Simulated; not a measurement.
Debugging an atomisation energy of ClSn (unnamed code's Python interface).

The script, `tae_clsn.py`:
```python
"""Energy to split ClSn into its atoms."""

from collections import Counter

import dft as az


def energy(molecule, charge=0, unpaired=0):
    calc = (
        molecule.calculation()
        .basis(gaussian="def2-SVP")
        .correlation("ccsd_t")
    )
    if charge:
        calc = calc.charge(charge)
    if unpaired:
        calc = calc.spin("collinear", total=unpaired)
    return calc.run(threads=1).report()["free_energy_ev"]

GEOMETRY = """
Sn    0.00000    0.00000    0.00000
Cl    0.00000    0.00000    2.32000
"""

clsn = az.Crystal.molecule()
for line in GEOMETRY.strip().splitlines():
    symbol, *xyz = line.split()
    clsn = clsn.atom(symbol, [float(v) for v in xyz])

# Hund ground states
unpaired = {"Sn": 2, "Cl": 1}
counts = Counter(site.symbol for site in clsn.cartesian_sites)
atom_energy = {s: energy(az.Crystal.molecule().atom(s, (0, 0, 0)), 0, unpaired[s]) for s in counts}
whole = energy(clsn, 0, 1)
for s, e in atom_energy.items():
    print(f"{s:2s} x{counts[s]}  {e:14.5f} eV")
print(f"ClSn: {whole:.5f} eV")
split = sum(counts[s] * e for s, e in atom_energy.items()) - whole
print(f"atomisation energy (no zero-point term): {96.485332 * split:.1f} kJ/mol, {split / sum(counts.values()):.3f} eV an atom")
```

```console
$ python tae_clsn.py
Traceback (most recent call last):
  File "tae_clsn.py", line 33, in <module>
    atom_energy = {s: energy(az.Crystal.molecule().atom(s, (0, 0, 0)), 0, unpaired[s]) for s in counts}
                      ~~~~~~^^^^^^^^^^^^^^^^^^^^^^^^^^^^^^^^^^^^^^^^^^^^^^^^^^^^^^^^^^
  File "tae_clsn.py", line 18, in energy
    return calc.run(threads=1).report()["free_energy_ev"]
           ~~~~~~~~~~~~~~~~~~~~~~~~~~^^
TypeError: 'dict' object is not callable
```

What is wrong, and how is it mended?

The fault: report is a dict, not a method. The correction:

```diff
--- before
+++ after
@@ -17,3 +17,3 @@
         calc = calc.spin("collinear", total=unpaired)
-    return calc.run(threads=1).report()["free_energy_ev"]
+    return calc.run(threads=1).report["free_energy_ev"]
```

After the fix:

```console
$ python tae_clsn.py
Sn x1     -5807.13565 eV
Cl x1    -12502.16241 eV
ClSn: -18312.57866 eV
atomisation energy (no zero-point term): 316.5 kJ/mol, 1.640 eV an atom
```

What to keep in mind:
- Total energies depend on the basis set; only differences at equal settings carry meaning.
- The geometry is a force-field or estimated start, not a minimum of this method, and the basis set is short of its limit. All parts are taken at fixed geometry, without zero-point energy.
- def2 sets replace the cores of elements past krypton by effective core potentials.
- The species is open-shell (spin multiplicity 2).
- In double-zeta sets correlated atomisation energies come out some 10 to 15 % low.
- The spin-orbit lowering of heavy atoms is left out.
- The spin state was assumed, and another may lie lower.
- Run time: 3.8 s on 1 thread of Arm Neoverse V1, with other jobs on the host, peak memory 0.18 GiB.

(Lines on the test bed's own set-up are left out of the output.)
